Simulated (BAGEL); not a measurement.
# FCI/STO-3G (density fitting with qzvpp-jkfit) run of AsH3 (arsine)

What is the vertical singlet–triplet gap of AsH3 (arsine) at FCI/STO-3G (density fitting with qzvpp-jkfit)? 

Program for the calculation: BAGEL 1.2.2.

12 further runs of the same task are left out: 1 that didn't finish, 11 set aside as unsound or not needed.

### 1 The molecule

AsH3 has 4 atoms, charge 0, and is taken as a singlet. As SMILES, `[AsH3]`. The shape is that of a PBE0-D4/def2-TZVP optimisation.

Bond lengths: As1–H2 1.522 Å, As1–H3 1.522 Å, As1–H4 1.522 Å. Angles: H2–As1–H3 92.0°, H2–As1–H4 92.0°, H3–As1–H4 92.0°.

### 2 A single-point energy at FCI/STO-3G (density fitting with qzvpp-jkfit)

File calc.json:

```json
{ "bagel" : [

{
  "title" : "molecule",
  "basis" : "sto-3g",
  "df_basis" : "qzvpp-jkfit",
  "angstrom" : true,
  "geometry" : [
    { "atom" : "As", "xyz" : [      -0.215800,       0.487600,      -0.346000 ] },
    { "atom" : "H", "xyz" : [       0.349900,       0.630300,       1.059400 ] },
    { "atom" : "H", "xyz" : [      -1.068000,      -0.705500,       0.061100 ] },
    { "atom" : "H", "xyz" : [       0.933900,      -0.412500,      -0.774500 ] }
  ]
},

{
  "title" : "hf"
},

{
  "title" : "fci",
  "nstate" : 1,
  "ncore" : 9
}

]}
```

On the command line:

```sh
BAGEL_NUM_THREADS=1 BAGEL calc.json > calc.out
```

The log of the run:

```text
* using 1 threads per process

  ===============================================================
  ===============================================================

  *** Geometry ***

  { "atom" : "As", "xyz" : [     -0.407803,      0.921430,     -0.653845 ] },
  { "atom" : "H", "xyz" : [      0.661215,      1.191094,      2.001976 ] },
  { "atom" : "H", "xyz" : [     -2.018228,     -1.333202,      0.115462 ] },
  { "atom" : "H", "xyz" : [      1.764815,     -0.779512,     -1.463593 ] },

  Number of auxiliary basis functions:      320

  Since a DF basis is specified, we compute 2- and 3-index integrals:
    o Being stored without compression. Storage requirement is 0.001 GB

  Number of basis functions:       21
  Number of electrons      :       36

    * METHOD: MOLECULE                             0.05

  *** RHF ***

  === Nuclear Repulsion ===
    35.1531779366

      * DIIS with orbital gradients will be used.

  === RHF iteration (sto-3g) ===
      0      -2211.00431445          0.00425263           0.00
      1      -2211.00807519          0.00053878           0.00
      2      -2211.00819101          0.00014097           0.00
      3      -2211.00819980          0.00000531           0.00
      4      -2211.00819981          0.00000084           0.00
      5      -2211.00819981          0.00000005           0.00
      6      -2211.00819981          0.00000001           0.00
    * SCF iteration converged.

    * Permanent dipole moment:
           (   -0.112423,     0.254055,    -0.180255) a.u.

    * METHOD: HF                                   0.08

  ---------------------------
        FCI calculation
  ---------------------------

  Performs exactly the same way as Knowles & Handy 1984 CPL

  o alpha-beta strings
      length:           440
  o size of the space
      determinant space:  48400
      spin-adapted space: 15730

  o single displacement lists (alpha)
      length:          7920
  o single displacement lists (beta)
      length:          7920

     guess   0:   closed 111111111...         open ............

  === FCI iteration ===

      0  0     -2211.00819981     1.23e-03      0.05
      1  0     -2211.06554839     3.50e-04      0.06
      2  0     -2211.06856012     7.93e-05      0.06
      3  0     -2211.06870119     1.77e-05      0.06
      4  0     -2211.06870938     5.00e-06      0.05
      5  0     -2211.06870997     1.08e-06      0.05
      6  0     -2211.06870999     2.09e-07      0.06
      7  0     -2211.06870999     4.65e-08      0.05
      8  0     -2211.06870999     9.86e-09      0.05
      9  0     -2211.06870999     2.47e-09      0.05
     10  0     -2211.06870999     5.40e-10      0.05
     11  0     -2211.06870999     1.07e-10      0.05
     12  0 *   -2211.06870999     2.39e-11      0.05

     * ci vector, state   0, <S^2> = 0.0000
       222222222...     0.9739570979
       2222222.22..    -0.0827027747
       222222.22.2.    -0.0826986343
       22222222.2..    -0.0502967506
       22222222..2.    -0.0502959686

    * METHOD: FCI                                  0.72

  ===============================================================
```

Wall time 0.96 s (1 thread of Arm Neoverse V2, shared host); peak memory 0.11 GiB.

### 3 The triplet

File calc.json:

```json
{ "bagel" : [

{
  "title" : "molecule",
  "basis" : "sto-3g",
  "df_basis" : "qzvpp-jkfit",
  "angstrom" : true,
  "geometry" : [
    { "atom" : "As", "xyz" : [   -0.215800,    0.487600,   -0.346000 ] },
    { "atom" : "H", "xyz" : [    0.349900,    0.630300,    1.059400 ] },
    { "atom" : "H", "xyz" : [   -1.068000,   -0.705500,    0.061100 ] },
    { "atom" : "H", "xyz" : [    0.933900,   -0.412500,   -0.774500 ] }
  ]
},
{
  "title" : "hf"
},
{
  "title" : "fci",
  "nstate" : 1,
  "charge" : 0,
  "ncore" : 9,
  "nspin" : 2
}

]}
```

On the command line:

```sh
BAGEL_NUM_THREADS=1 BAGEL calc.json > calc.out
```

The log of the run:

```text
* using 1 threads per process

  ===============================================================
  ===============================================================

  *** Geometry ***

  { "atom" : "As", "xyz" : [     -0.407803,      0.921430,     -0.653845 ] },
  { "atom" : "H", "xyz" : [      0.661215,      1.191094,      2.001976 ] },
  { "atom" : "H", "xyz" : [     -2.018228,     -1.333202,      0.115462 ] },
  { "atom" : "H", "xyz" : [      1.764815,     -0.779512,     -1.463593 ] },

  Number of auxiliary basis functions:      320

  Since a DF basis is specified, we compute 2- and 3-index integrals:
    o Being stored without compression. Storage requirement is 0.001 GB

  Number of basis functions:       21
  Number of electrons      :       36

    * METHOD: MOLECULE                             0.05

  *** RHF ***

  === Nuclear Repulsion ===
    35.1531779366

      * DIIS with orbital gradients will be used.

  === RHF iteration (sto-3g) ===
      0      -2211.00431445          0.00425263           0.00
      1      -2211.00807519          0.00053878           0.00
      2      -2211.00819101          0.00014097           0.00
      3      -2211.00819980          0.00000531           0.00
      4      -2211.00819981          0.00000084           0.00
      5      -2211.00819981          0.00000005           0.00
      6      -2211.00819981          0.00000001           0.00
    * SCF iteration converged.

    * Permanent dipole moment:
           (   -0.112423,     0.254055,    -0.180255) a.u.

    * METHOD: HF                                   0.08

  ---------------------------
        FCI calculation
  ---------------------------

  Performs exactly the same way as Knowles & Handy 1984 CPL

  o alpha-beta strings
      length:           561
  o size of the space
      determinant space:  32670
      spin-adapted space: 23166

  o single displacement lists (alpha)
      length:          1980
  o single displacement lists (beta)
      length:         19800

     guess   0:   closed 11111111....         open ........11..

  === FCI iteration ===

      0  0     -2210.67214661     1.37e-03      0.04
      1  0     -2210.73289910     4.82e-04      0.04
      2  0     -2210.73820586     1.62e-04      0.04
      3  0     -2210.73904301     7.29e-05      0.04
      4  0     -2210.73924822     4.39e-05      0.04
      5  0     -2210.73929909     1.44e-05      0.04
      6  0     -2210.73930318     3.78e-06      0.04
      7  0     -2210.73930353     1.30e-06      0.04
      8  0     -2210.73930358     5.11e-07      0.04
      9  0     -2210.73930358     1.94e-07      0.04
     10  0     -2210.73930358     7.30e-08      0.04
     11  0     -2210.73930358     2.99e-08      0.04
     12  0     -2210.73930358     2.73e-08      0.04
     13  0     -2210.73930358     5.92e-08      0.04
     14  0     -2210.73930358     1.19e-07      0.04
     15  0     -2210.73930359     1.52e-07      0.04
     16  0     -2210.73930359     2.98e-07      0.04
     17  0     -2210.73930360     7.62e-07      0.04
     18  0     -2210.73930369     1.43e-06      0.04
     19  0     -2210.73930378     7.61e-07      0.04
    ** throwing out 1 trial vectors **
     20  0     -2210.73930380     2.43e-07      0.04
    ** throwing out 1 trial vectors **
     21  0     -2210.73930380     7.75e-08      0.04
    ** throwing out 1 trial vectors **
     22  0     -2210.73930380     2.53e-08      0.04
    ** throwing out 1 trial vectors **
     23  0     -2210.73930380     7.62e-09      0.04
    ** throwing out 1 trial vectors **
     24  0     -2210.73930380     2.02e-09      0.04
    ** throwing out 1 trial vectors **
     25  0     -2210.73930380     5.63e-10      0.04
    ** throwing out 1 trial vectors **
     26  0     -2210.73930380     1.62e-10      0.04
    ** throwing out 1 trial vectors **
     27  0 *   -2210.73930380     4.76e-11      0.04

     * ci vector, state   0, <S^2> = 2.0000
       22222222aa..     0.9281505293
       22222222a.a.    -0.1456528863
       2222222a2.a.    -0.1314863091
       222222a22a..    -0.1314723652
       2222222a2..a     0.1183733880
       222222.2aa2.    -0.0838662587
       2222222aa2..    -0.0668974392
       222222a22.a.     0.0636722504
       2222222a2a..    -0.0636072126

    * METHOD: FCI                                  1.13

  ===============================================================
```

Wall time 1.4 s (1 thread of Arm Neoverse V2, shared host); peak memory 0.094 GiB.

### 4 Summary of results

At FCI/STO-3G (density fitting with qzvpp-jkfit), 9 core orbitals frozen:

```
                                        quantity           value
                           singlet: total energy  -2211.06871 Eh
                           triplet: total energy  -2210.73930 Eh
vertical energy of the triplet above the singlet        8.964 eV
```

What this shows: At this shape the triplet lies 8.96 eV (207 kcal/mol) above the singlet. In a minimal basis such a difference can be off by several eV, whatever the method.
